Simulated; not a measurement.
# SbRh: from a guess to a relaxed structure, part 3 of 3

Aim: relax a trial structure of SbRh and see where it ends.

DFT PBE, scalar-relativistic, plane waves, PAW. Earlier steps stand in the parts before.

## Step 5: Full relaxation

The end of the coarse run is made exact in the group found at a tolerance of 0.06 Å and reduced to its primitive cell.

File input.yaml:

```yaml
crystal:
  lattice:
    - [3.3211972208, 0.0, 0.0]
    - [0.0, 3.3211972208, 0.0]
    - [0.0, 0.0, 3.3211972208]
  atoms:
    - { symbol: Sb, position: [0.5, 0.5, 0.5] }
    - { symbol: Rh, position: [0.0, 0.0, 0.0] }
basis:
  ecutwfc: 420
kpoints:
  mp_grid: { grid: [16, 16, 16] }
hamiltonian:
  xc: pbe
scf:
  occupations: { method: gaussian, width: 0.1 }
output:
  forces: true
  stress: true
  eigenvalues: true
  write_density: true
  write_potential: true
  elf: true
  volumetric_format: npy
relax:
  adjacent_minimum: "off"
  f_tol: 0.01
  max_steps: 80
  cell: { stress_tol: 0.05 }
```

Started as:

```
$ dft run input.yaml --threads 1 --pin off --max-ram 2048MiB --backend cpu --events-out ev --progress --plain --runs-dir out
```

What it wrote:

```text
Warning: RAYON_NUM_THREADS=1 ignored (pool sized by the plan → 1); use --threads N
Engine: dft, x86_64-unknown-linux-gnu
Pseudopotentials: kind: paw
Pseudopotential: Sb, paw, valence charge 15, recommended cutoff 420 eV (normal), Sb.paw
Pseudopotential: Rh, paw, valence charge 17, recommended cutoff 420 eV (normal), Rh.paw
Functional definition: PBE
  parameter kappa = 0.804
  parameter beta = 0.06672455060314922
  exchange = pbe_x(kappa = kappa, mu = beta*pi^2/3)
  correlation = pbe_c(beta = beta)
Crystal: 2 atoms, lattice volume = 36.634 Å³
Basis set: ecut = 420 eV, 739 PW (Γ), exchange–correlation on 48×48×48 points (8 copies of the dense FFT grid, shifted against one another)
Bands: 20, of which v1, the nominal top of the filled ones, is band 16 counted from 1 (15 counted from 0)
Symmetry: 48 space group operations
Space group: Pm-3m (ITA 221), of the structure as read, at distance tolerance 3.3e-5 Å
k-points: 165 of 4096
Non-local potential: Sb, projectors of the file, l = 0: 2, l = 1: 2, l = 2: 2, l = 3: 2
Non-local potential: Rh, projectors of the file, l = 0: 3, l = 1: 2, l = 2: 2, l = 3: 1
PAW form: soft (Blöchl's): semilocal exchange-correlation on the pseudo side does not see the compensation charge
PAW one-centre angular grid: Sb, 590 points (default); XC on 64 Gauss nodes
PAW one-centre angular grid: Rh, 590 points (default); XC on 64 Gauss nodes
Initial density: superposition of atomic densities (neutral atoms: chi_scale 0, normalization atom), corrected by the library's trained network
Initial wavefunctions: pseudopotential atomic-orbital guess
Functional: x = pbe(κ = 0.804, μ = 0.2195149727645171), c = pbe(β = 0.06672455060314922)
SCF iter   1: F=—  HF=-12887.631143 eV  |F-HF|=—  |Δ(HF+E_count)|=         —  Δρ=3.99e-3  dr2=1.30e-3  ethr=1.77e-3  ⟨swp⟩=5.7  Hψ=14801  notcnv=0
preconditioner: auto → none  [metal: Δε(μ)=0.007 eV  Ē_g=18.795 eV  σ=0.100 eV  W_gap=0.04  n_scr=6 (ndim 8)  ℏωp=30.1 eV  f_vac=0.000  D(μ)=1.42/eV (n_scr^D=6)  sad-step TF]
SCF iter   2: F=—  HF=-12887.630914 eV  |F-HF|=—  |Δ(HF+E_count)|=   2.29e-4  Δρ=2.07e-3  dr2=3.67e-4  ethr=4.05e-6  ⟨swp⟩=2.9  Hψ=7101  notcnv=0
SCF iter   3: F=—  HF=-12887.631003 eV  |F-HF|=—  |Δ(HF+E_count)|=   8.95e-5  Δρ=2.04e-4  dr2=1.89e-5  ethr=1.15e-6  ⟨swp⟩=2.0  Hψ=5246  notcnv=0
SCF iter   4: F=—  HF=-12887.631008 eV  |F-HF|=—  |Δ(HF+E_count)|=   4.46e-6  Δρ=6.89e-5  dr2=1.56e-6  ethr=5.90e-8  ⟨swp⟩=2.0  Hψ=4872  notcnv=0
iter 5 did not close the SCF: its close was put off for the readings that it lacked (scf_convergence_deferred on its scf_iter line)
SCF iter   5: F=-12887.631008 eV  HF=-12887.631008 eV  |F-HF|=4.84e-8  |Δ(HF+E_count)|=   9.77e-8  Δρ=1.24e-5  dr2=5.82e-8  ethr=4.87e-9  ⟨swp⟩=2.0  Hψ=3969  notcnv=0
SCF iter   6: F=-12887.631008 eV  HF=-12887.631008 eV  |F-HF|=3.14e-9  |Δ(HF+E_count)|=   9.04e-9  Δρ=3.11e-6  dr2=3.42e-9  ethr=1.82e-10  ⟨swp⟩=6.1  Hψ=19408  notcnv=0
SCF 1 converged in 6 iterations: F = -12887.631008 eV  dr2 = 3.42e-9
relax step   1: F+E_penalty+E_count = -12887.63100769 eV  Δ(F+E_penalty+E_count) = +0.000e0 eV  max|allowed force component| = 2.820e-29 eV/Å  Δτ_max = 0.0000 Å  P = -1.461 GPa  Ω = 36.634 Å³  (6 SCF iters, dr2 threshold 1.00e-7 eV, accepted)
Crystal: 2 atoms, lattice volume = 35.492 Å³
Initial density: handed on by an earlier stage of this run
Initial wavefunctions: those handed on with the density
iter 1 solved again at ethr=8.81e-6 eV; its pass at ethr=3.10e-3 eV (dr2=2.82e-3 eV) is discarded
SCF iter   1: F=—  HF=-12887.626863 eV  |F-HF|=—  |Δ(HF+E_count)|=         —  Δρ=2.55e-3  dr2=2.75e-3  ethr=8.81e-6  ⟨swp⟩=1.1  Hψ=17815  notcnv=0
preconditioner: auto → none  [metal: Δε(μ)=0.010 eV  Ē_g=18.985 eV  σ=0.100 eV  W_gap=0.06  n_scr=6 (ndim 8)  ℏωp=30.5 eV  f_vac=0.000  D(μ)=1.49/eV (n_scr^D=18)]
SCF iter   2: F=—  HF=-12887.626476 eV  |F-HF|=—  |Δ(HF+E_count)|=   3.86e-4  Δρ=8.23e-4  dr2=2.18e-4  ethr=8.59e-6  ⟨swp⟩=1.9  Hψ=3525  notcnv=0
SCF iter   3: F=—  HF=-12887.626455 eV  |F-HF|=—  |Δ(HF+E_count)|=   2.13e-5  Δρ=1.88e-4  dr2=9.69e-6  ethr=6.81e-7  ⟨swp⟩=1.4  Hψ=3384  notcnv=0
SCF iter   4: F=—  HF=-12887.626461 eV  |F-HF|=—  |Δ(HF+E_count)|=   6.23e-6  Δρ=2.25e-5  dr2=6.89e-8  ethr=3.03e-8  ⟨swp⟩=2.2  Hψ=4240  notcnv=0
iter 5 did not close the SCF: its close was put off for the readings that it lacked (scf_convergence_deferred on its scf_iter line)
SCF iter   5: F=-12887.626461 eV  HF=-12887.626461 eV  |F-HF|=3.44e-9  |Δ(HF+E_count)|=   2.25e-8  Δρ=7.61e-6  dr2=4.25e-9  ethr=2.15e-10  ⟨swp⟩=2.1  Hψ=5756  notcnv=0
SCF iter   6: F=-12887.626461 eV  HF=-12887.626461 eV  |F-HF|=1.11e-10  |Δ(HF+E_count)|=   4.15e-9  Δρ=7.55e-7  dr2=1.59e-10  ethr=1.33e-11  ⟨swp⟩=5.0  Hψ=18468  notcnv=0
SCF 2 converged in 6 iterations: F = -12887.626461 eV  dr2 = 1.59e-10
relax step   2: F+E_penalty+E_count = -12887.62646107 eV  Δ(F+E_penalty+E_count) = +4.547e-3 eV  max|allowed force component| = 5.916e-29 eV/Å  Δτ_max = 0.0000 Å  P = +3.022 GPa  Ω = 35.492 Å³  energy of the carried Pulay correction = +5.266e-4 eV  (6 SCF iters, dr2 threshold 2.00e-7 eV, rejected (line search))
Crystal: 2 atoms, lattice volume = 36.254 Å³
iter 1 solved again at ethr=4.15e-6 eV; its pass at ethr=3.10e-3 eV (dr2=1.33e-3 eV) is discarded
SCF iter   1: F=—  HF=-12887.633183 eV  |F-HF|=—  |Δ(HF+E_count)|=         —  Δρ=1.73e-3  dr2=1.31e-3  ethr=4.15e-6  ⟨swp⟩=1.1  Hψ=17907  notcnv=0
preconditioner: auto → none  [metal: Δε(μ)=0.008 eV  Ē_g=18.853 eV  σ=0.100 eV  W_gap=0.05  n_scr=6 (ndim 8)  ℏωp=30.2 eV  f_vac=0.000  D(μ)=1.45/eV (n_scr^D=18)]
SCF iter   2: F=—  HF=-12887.633002 eV  |F-HF|=—  |Δ(HF+E_count)|=   1.81e-4  Δρ=5.61e-4  dr2=1.06e-4  ethr=4.10e-6  ⟨swp⟩=1.8  Hψ=3526  notcnv=0
SCF iter   3: F=—  HF=-12887.632991 eV  |F-HF|=—  |Δ(HF+E_count)|=   1.05e-5  Δρ=1.25e-4  dr2=4.58e-6  ethr=3.31e-7  ⟨swp⟩=1.5  Hψ=3408  notcnv=0
SCF iter   4: F=—  HF=-12887.633001 eV  |F-HF|=—  |Δ(HF+E_count)|=   9.54e-6  Δρ=1.37e-5  dr2=2.26e-8  ethr=1.43e-8  ⟨swp⟩=2.1  Hψ=4201  notcnv=0
SCF iter   5: F=—  HF=-12887.633001 eV  |F-HF|=—  |Δ(HF+E_count)|=   1.47e-7  Δρ=4.53e-6  dr2=1.52e-9  ethr=7.07e-11  ⟨swp⟩=2.2  Hψ=5920  notcnv=0
SCF iter   6: F=—  HF=-12887.633001 eV  |F-HF|=—  |Δ(HF+E_count)|=   1.54e-9  Δρ=3.96e-7  dr2=4.49e-11  ethr=4.76e-12  ⟨swp⟩=2.0  Hψ=5943  notcnv=0
SCF iter   7: F=-12887.633001 eV  HF=-12887.633001 eV  |F-HF|=3.64e-12  |Δ(HF+E_count)|=  1.09e-11  Δρ=1.01e-7  dr2=2.92e-12  ethr=1.00e-12  ⟨swp⟩=5.4  Hψ=13168  notcnv=0
SCF 3 converged in 7 iterations: F = -12887.633001 eV  dr2 = 2.92e-12
relax step   3: F+E_penalty+E_count = -12887.63300115 eV  Δ(F+E_penalty+E_count) = -1.993e-3 eV  max|allowed force component| = 1.315e-30 eV/Å  Δτ_max = 0.0000 Å  P = -0.059 GPa  Ω = 36.254 Å³  energy of the carried Pulay correction = +1.735e-4 eV  (7 SCF iters, accepted)
Crystal: 2 atoms, lattice volume = 36.239 Å³
iter 1 solved again at ethr=1.69e-9 eV; its pass at ethr=3.10e-3 eV (dr2=5.42e-7 eV) is discarded
SCF iter   1: F=—  HF=-12887.633003 eV  |F-HF|=—  |Δ(HF+E_count)|=         —  Δρ=3.44e-5  dr2=5.21e-7  ethr=1.69e-9  ⟨swp⟩=2.0  Hψ=17306  notcnv=0
preconditioner: auto → none  [metal: Δε(μ)=0.009 eV  Ē_g=18.855 eV  σ=0.100 eV  W_gap=0.05  n_scr=6 (ndim 8)  ℏωp=30.2 eV  f_vac=0.000  D(μ)=1.46/eV (n_scr^D=18)]
SCF iter   2: F=—  HF=-12887.633011 eV  |F-HF|=—  |Δ(HF+E_count)|=   7.98e-6  Δρ=1.10e-5  dr2=4.00e-8  ethr=1.63e-9  ⟨swp⟩=2.0  Hψ=3602  notcnv=0
iter 3 did not close the SCF: its close was put off for the readings that it lacked (scf_convergence_deferred on its scf_iter line)
SCF iter   3: F=-12887.633011 eV  HF=-12887.633011 eV  |F-HF|=1.32e-9  |Δ(HF+E_count)|=   3.93e-9  Δρ=2.62e-6  dr2=2.26e-9  ethr=1.25e-10  ⟨swp⟩=1.2  Hψ=3333  notcnv=0
iter 4 did not close the SCF: its close was put off for the readings that it lacked (scf_convergence_deferred on its scf_iter line)
SCF iter   4: F=-12887.633011 eV  HF=-12887.633011 eV  |F-HF|=1.82e-12  |Δ(HF+E_count)|=  1.09e-11  Δρ=3.11e-7  dr2=1.36e-11  ethr=7.08e-12  ⟨swp⟩=2.1  Hψ=4029  notcnv=0
iter 5 did not close the SCF: its close was put off for the readings that it lacked (scf_convergence_deferred on its scf_iter line)
SCF iter   5: F=-12887.633011 eV  HF=-12887.633011 eV  |F-HF|=0.00e0  |Δ(HF+E_count)|=  7.28e-12  Δρ=9.26e-8  dr2=6.25e-13  ethr=1.00e-12  ⟨swp⟩=1.0  Hψ=3300  notcnv=0
iter 6 did not close the SCF: its close was put off for the readings that it lacked (scf_convergence_deferred on its scf_iter line)
SCF iter   6: F=-12887.633011 eV  HF=-12887.633011 eV  |F-HF|=1.82e-12  |Δ(HF+E_count)|=  3.64e-12  Δρ=1.16e-8  dr2=4.57e-14  ethr=1.00e-12  ⟨swp⟩=1.0  Hψ=3300  notcnv=0
SCF iter   7: F=-12887.633011 eV  HF=-12887.633011 eV  |F-HF|=0.00e0  |Δ(HF+E_count)|=  3.64e-12  Δρ=1.44e-9  dr2=6.67e-16  ethr=1.00e-12  ⟨swp⟩=3.1  Hψ=11069  notcnv=0
SCF 4 converged in 7 iterations: F = -12887.633011 eV  dr2 = 6.67e-16
relax step   4: F+E_penalty+E_count = -12887.63301101 eV  Δ(F+E_penalty+E_count) = -9.867e-6 eV  max|allowed force component| = 7.152e-29 eV/Å  Δτ_max = 0.0000 Å  P = -0.001 GPa  Ω = 36.239 Å³  energy of the carried Pulay correction = +1.805e-4 eV  (7 SCF iters, accepted)
Initial wavefunctions: pseudopotential atomic-orbital guess (no wavefunctions were taken with the density)
iter 1 solved again at ethr=3.69e-8 eV; its pass at ethr=3.10e-3 eV (dr2=1.18e-5 eV) is discarded
SCF iter   1: F=—  HF=-12887.632814 eV  |F-HF|=—  |Δ(HF+E_count)|=         —  Δρ=2.21e-5  dr2=2.80e-8  ethr=3.69e-8  ⟨swp⟩=4.0  Hψ=24042  notcnv=0
SCF iter   2: F=—  HF=-12887.632823 eV  |F-HF|=—  |Δ(HF+E_count)|=   8.79e-6  Δρ=1.02e-5  dr2=5.05e-9  ethr=8.74e-11  ⟨swp⟩=2.0  Hψ=5933  notcnv=0
SCF iter   3: F=—  HF=-12887.632823 eV  |F-HF|=—  |Δ(HF+E_count)|=   7.05e-9  Δρ=1.42e-6  dr2=1.00e-10  ethr=1.58e-11  ⟨swp⟩=2.0  Hψ=5929  notcnv=0
iter 4 did not close the SCF: its close was put off for the readings that it lacked (scf_convergence_deferred on its scf_iter line)
SCF iter   4: F=-12887.632823 eV  HF=-12887.632823 eV  |F-HF|=7.28e-12  |Δ(HF+E_count)|=  2.93e-10  Δρ=2.35e-7  dr2=6.81e-12  ethr=1.00e-12  ⟨swp⟩=2.9  Hψ=6026  notcnv=0
iter 5 did not close the SCF: its close was put off for the readings that it lacked (scf_convergence_deferred on its scf_iter line)
SCF iter   5: F=-12887.632823 eV  HF=-12887.632823 eV  |F-HF|=3.64e-12  |Δ(HF+E_count)|=  5.46e-12  Δρ=7.22e-8  dr2=5.78e-13  ethr=1.00e-12  ⟨swp⟩=1.0  Hψ=3300  notcnv=0
iter 6 did not close the SCF: its close was put off for the readings that it lacked (scf_convergence_deferred on its scf_iter line)
SCF iter   6: F=-12887.632823 eV  HF=-12887.632823 eV  |F-HF|=1.82e-12  |Δ(HF+E_count)|=  3.64e-12  Δρ=4.51e-9  dr2=3.25e-15  ethr=1.00e-12  ⟨swp⟩=1.0  Hψ=3300  notcnv=0
iter 7 did not close the SCF: its close was put off for the readings that it lacked (scf_convergence_deferred on its scf_iter line)
SCF iter   7: F=-12887.632823 eV  HF=-12887.632823 eV  |F-HF|=5.46e-12  |Δ(HF+E_count)|=  1.82e-12  Δρ=1.29e-9  dr2=3.15e-16  ethr=1.00e-12  ⟨swp⟩=1.0  Hψ=3300  notcnv=0
SCF iter   8: F=-12887.632823 eV  HF=-12887.632823 eV  |F-HF|=5.46e-12  |Δ(HF+E_count)|=    0.00e0  Δρ=1.98e-10  dr2=6.89e-18  ethr=1.00e-12  ⟨swp⟩=2.1  Hψ=8799  notcnv=0
SCF 5 converged in 8 iterations: F = -12887.632823 eV  dr2 = 6.89e-18
relax step   5: F+E_penalty+E_count = -12887.63282329 eV  Δ(F+E_penalty+E_count) = +1.877e-4 eV  max|allowed force component| = 1.604e-29 eV/Å  Δτ_max = 0.0000 Å  P = +0.003 GPa  Ω = 36.239 Å³  stress off target by 2.64e-3 GPa  SCF on the basis re-selected at this cell (its energy is not comparable with the rows above)  (8 SCF iters)
basis re-selected at this cell: Δ(F+E_penalty+E_count) = +1.877e-4 eV, ΔP = +0.003 GPa vs the last step (what re-selecting the basis moved, of the pressure what is left beyond the Pulay correction that the steps carried, after the strain that the cell walked since its last selection, with what the two solves' SCF thresholds leave and, on support functions, any second-order correction that the steps lacked; it is no measure of the basis error at this ecutwfc). This SCF's stress stands 2.64e-3 GPa from its target on what of the cell is left free (relax.cell.stress_tol is 5.00e-2 GPa) and its largest allowed force component is 1.60e-29 eV/Å (relax.f_tol is 1.00e-2 eV/Å): within both
SCF converged after 8 iterations
Free energy (F): -12887.632823 eV
Harris-Foulkes:  -12887.632823 eV  (|F-HF|=5.46e-12)
Internal energy: -12887.625545 eV  (E = F + TS)
E sigma→0 (E₀):  -12887.629184 eV
Entropy (-TS):   -0.007278 eV (-3.639 meV/atom)
Fermi energy:    17.525124 eV
--- Per-component energies (eV) ---
  E_band       = -217.949854
  E_kinetic    = 785.081800
  E_local      = -3031.843332  (includes V_loc(G=0)·N_el)
  E_nonlocal   = 721.821665
  E_hartree    = 1227.072166
  E_xc         = -361.192262
  E_vxc        = -376.010217  (∫ρ·V_xc dr)
  E_paw        = -8165.762727  (= ΣΔE_a)
  E_vpaw       = -771.144979  (= ΣTr[D̂ρ^β])
  E_aug_tail   = 0.000877  (compensation charges beyond the density's cutoff)
  E_ewald      = -4062.803732
  E_smearing   = -0.007278  (= −TS)
  E_closure    = 0.000000  (closes the sum)
  Σ components = -12887.632823   (vs F -12887.632823, Δ=0.00e0)
--- Forces (eV/Å), atoms counted from 1 ---
  atom   1  Sb    -0.00000000    -0.00000000    -0.00000000
  atom   2  Rh    -0.00000000    -0.00000000     0.00000000
  max |Σ_I F_I| component: 2.79e-29 eV/Å
--- Stress (GPa, compression-positive) ---
        0.002645       0.000000       0.000000
        0.000000       0.002645      -0.000000
        0.000000      -0.000000       0.002645
  P = ⅓ Tr σ = 0.0026 GPa (0.026 kbar)
--- Band table (eV; the first three rows and the last of 165) ---
  k-point 0: bands = ["-60.4681", "-28.3989", "-28.3989", "-28.3989", "-11.9198", "-11.9198", "-11.8280", "-11.8280", "-11.8280", "4.6160", "14.1169", "14.1169", "16.1460", "16.1460", "16.1460", "18.4913", "18.4913", "18.4913", "23.0806", "25.8477"]
  k-point 1: bands = ["-60.4680", "-28.4006", "-28.3988", "-28.3988", "-11.9196", "-11.9164", "-11.8288", "-11.8288", "-11.8279", "4.6702", "14.0831", "14.1289", "16.0282", "16.0282", "16.1470", "18.1568", "18.6684", "18.6684", "23.3610", "25.7804"]
  k-point 2: bands = ["-60.4677", "-28.4055", "-28.3984", "-28.3984", "-11.9191", "-11.9070", "-11.8311", "-11.8311", "-11.8275", "4.8313", "13.9321", "14.1635", "15.7533", "15.7533", "16.1496", "17.4817", "19.1214", "19.1214", "23.8384", "25.5907"]
  k-point 164: bands = ["-60.4615", "-28.4349", "-28.4349", "-28.4349", "-11.8730", "-11.8730", "-11.8730", "-11.7835", "-11.7835", "10.9677", "11.8388", "11.8388", "11.8388", "17.0356", "17.0356", "19.8502", "19.8502", "19.8502", "20.4862", "20.4862"]
--- Relaxed structure (4 steps of the walk, 3 accepted, 1 SCFs on fresh bases) ---
  F+E_penalty+E_count = -12887.63282329 eV   max|allowed force component| = 1.604e-29 eV/Å   (the final SCF, on the basis selected at the relaxed cell)
  cell:  # Å, volume = 36.2386 Å³
    - [3.3092044983509026, 6.319457630020618e-35, 0.0]
    - [6.319457630020618e-35, 3.3092044983509026, 6.419766481290786e-35]
    - [0.0, 6.419766481290786e-35, 3.3092044983509026]
  atoms:
    - { symbol: Sb, position: [0.49999999999999994, 0.49999999999999994, 0.49999999999999994] }
    - { symbol: Rh, position: [4.88469922459648e-117, -2.746912113492966e-48, 1.3185178144766237e-47] }
```

Run time: 26 s. Hardware: 1 thread of Intel Xeon Platinum 8488C (Sapphire Rapids), shared host; peak memory 0.47 GiB.

The steps of the relaxation:

| step | energy from step 1 (eV/cell) | largest force component (eV/Å) | pressure (GPa) | volume (Å³) |
| --- | --- | --- | --- | --- |
| 1 | 0.0000 | 0.0000 | -1.46 | 36.63 |
| 2 | 0.0045 | 0.0000 | 3.02 | 35.49 |
| 3 | -0.0020 | 0.0000 | -0.06 | 36.25 |
| 4 | -0.0020 | 0.0000 | 0.00 | 36.24 |
| 5 | -0.0018 | 0.0000 | 0.00 | 36.24 |

Step 1 is the start. Step 5 repeats the geometry before it on a plane-wave basis chosen anew for that cell, so its energy need not be comparable with the rows above. Step 2 was tried and not accepted.

|  | before | after | change |
| --- | --- | --- | --- |
| a (Å) | 3.321 | 3.309 | -0.4 % |
| b (Å) | 3.321 | 3.309 | -0.4 % |
| c (Å) | 3.321 | 3.309 | -0.4 % |
| volume (Å³/atom) | 18.32 | 18.12 | -1.1 % |
| shortest distance (Å) | 2.876 | 2.866 | -0.4 % |
| space group (0.01 Å) | Pm-3m | Pm-3m | same |

The run keeps the 48 symmetry operations of the start, so it could not have lowered the symmetry.

Density in a lattice plane of the grid's cell (edges 3.31 and 3.31 Å, at 0.500 of the third edge), which holds Sb.

Ten even steps from '0' (0.16 e/Å³) to '9' (19.53 e/Å³):
```
000000000000000000000000
000000000000000000000000
000000000000000000000000
000000000000000000000000
000000000000000000000000
000000000000100000000000
000000000112221100000000
000000001235553210000000
000000001358885310000000
000000002469996420000000
000000001358885310000000
000000001235553210000000
000000000112221100000000
000000000000100000000000
000000000000000000000000
000000000000000000000000
000000000000000000000000
000000000000000000000000
000000000000000000000000
000000000000000000000000
```
Columns run along the first of these edges and rows up along the second, over one cell in 24 and 20 even steps from the bottom left corner. Atoms in the plane (fractional): Sb at (0.50, 0.50).

ELF in the same plane.

Ten even steps from ' ' (0.00) to '@' (0.39):
```
======++++++**************************++++++====
==++++++****####%%%%##########%%%%####****++++++
++++++**##%%@@@@@@%%%%%%%%%%%%%%@@@@@@%%##**++++
++++**##%%@@@@@@@@@@%%%%%%%%%%@@@@@@@@@@%%##**++
++****%%@@@@@@@@%%%%%%######%%%%%%@@@@@@@@%%****
++**##%%@@@@@@%%%%##**++++++**##%%%%@@@@@@%%##**
++**##%%@@@@%%%%**==::......::==**%%%%@@@@%%##**
++**##%%%%%%%%##==::          ::==##%%%%%%%%##**
++**##%%%%%%##**--..          ..--**##%%%%%%##**
++**##%%%%%%##++::              ::++##%%%%%%##**
++**##%%%%%%##**--..          ..--**##%%%%%%##**
++**##%%%%%%%%##==::          ::==##%%%%%%%%##**
++**##%%@@@@%%%%**==::......::==**%%%%@@@@%%##**
++**##%%@@@@@@%%%%##**++++++**##%%%%@@@@@@%%##**
++****%%@@@@@@@@%%%%%%######%%%%%%@@@@@@@@%%****
++++**##%%@@@@@@@@@@%%%%%%%%%%@@@@@@@@@@%%##**++
++++++**##%%@@@@@@%%%%%%%%%%%%%%@@@@@@%%##**++++
==++++++****####%%%%##########%%%%####****++++++
======++++++**************************++++++====
======++++++++++++++++++++++++++++++++++++++====
```
Columns run along the first of these edges and rows up along the second, over one cell in 24 and 20 even steps from the bottom left corner. Atoms in the plane (fractional): Sb at (0.50, 0.50).

Both are smooth fields of the valence electrons: close to the nuclei they are not physical.

## Step 6: Changed: ecutrho_ratio 4, occupations.method cold

File input.yaml:

```yaml
crystal:
  lattice:
    - [3.3092044984, 0.0, 0.0]
    - [0.0, 3.3092044984, 0.0]
    - [0.0, 0.0, 3.3092044984]
  atoms:
    - { symbol: Sb, position: [0.5, 0.5, 0.5] }
    - { symbol: Rh, position: [0.0, 0.0, 0.0] }
basis:
  ecutwfc: 420
  ecutrho_ratio: 4
kpoints:
  mp_grid: { grid: [16, 16, 16] }
hamiltonian:
  xc: pbe
scf:
  occupations: { method: cold, width: 0.1 }
output:
  forces: true
  eigenvalues: true
  stress: true
```

Started as:

```
$ dft run input.yaml --threads 1 --pin off --max-ram 2048MiB --backend cpu --events-out ev --progress --plain --runs-dir out
```

What it wrote, shortened:

```text
Warning: RAYON_NUM_THREADS=1 ignored (pool sized by the plan → 1); use --threads N
[...]
Pseudopotentials: kind: paw
Pseudopotential: Sb, paw, valence charge 15, recommended cutoff 420 eV (normal), Sb.paw
Pseudopotential: Rh, paw, valence charge 17, recommended cutoff 420 eV (normal), Rh.paw
Functional definition: PBE
[...]
Crystal: 2 atoms, lattice volume = 36.239 Å³
[...]
--- Stress (GPa, compression-positive) ---
        0.017960       0.000000       0.000000
        0.000000       0.017960       0.000000
        0.000000       0.000000       0.017960
  P = ⅓ Tr σ = 0.0180 GPa (0.180 kbar)
--- Band table (eV; the first three rows and the last of 165) ---
  k-point 0: bands = ["-60.4661", "-28.3971", "-28.3971", "-28.3971", "-11.9192", "-11.9192", "-11.8274", "-11.8274", "-11.8274", "4.6161", "14.1180", "14.1180", "16.1473", "16.1473", "16.1473", "18.4914", "18.4914", "18.4914", "23.0810", "25.8481"]
[...]
```

Wall time 4.1 s (1 thread of Intel Xeon Platinum 8488C (Sapphire Rapids), shared host); peak memory 0.44 GiB.

```tsv
run	ending	energy change	pressure (GPa)	gap (eV)	force (eV/Å)	cycles	time
step 5	converged	0	0.0	0.00	0.00	-	26 s
variant	converged	0.0 meV/atom (σ→0)	0.0	0.00	0.00	6	4.1 s
```

Changing the smearing hardly moves the energy: 0.0 meV/atom.

## Step 7: Outcome

What follows sums up all 3 parts. Changes of volume or cell count from the first structure of part 1.

```
                              quantity                                                                      value
symmetry at the end (tolerance 0.05 Å)                                                space group Pm-3m (No. 221)
                     conventional cell  a = 3.309 Å, b = 3.309 Å, c = 3.309 Å, α = 90.00°, β = 90.00°, γ = 90.00°
                                volume                                                              18.12 Å³/atom
              energy over the elements                                                              -0.13 eV/atom
                       gap on the mesh                                                               none (metal)
```

The symmetry goes from space group P4/mmm (No. 123) to space group Pm-3m (No. 221), and the volume per atom shrinks by 14.5 % from the first guess. A negative formation energy is needed for stability but isn't enough; other structures and compounds were not set against it here. No finished test with a distortion of lower symmetry is shown, so the end may be a saddle point. The runs treat Sb without spin-orbit coupling.
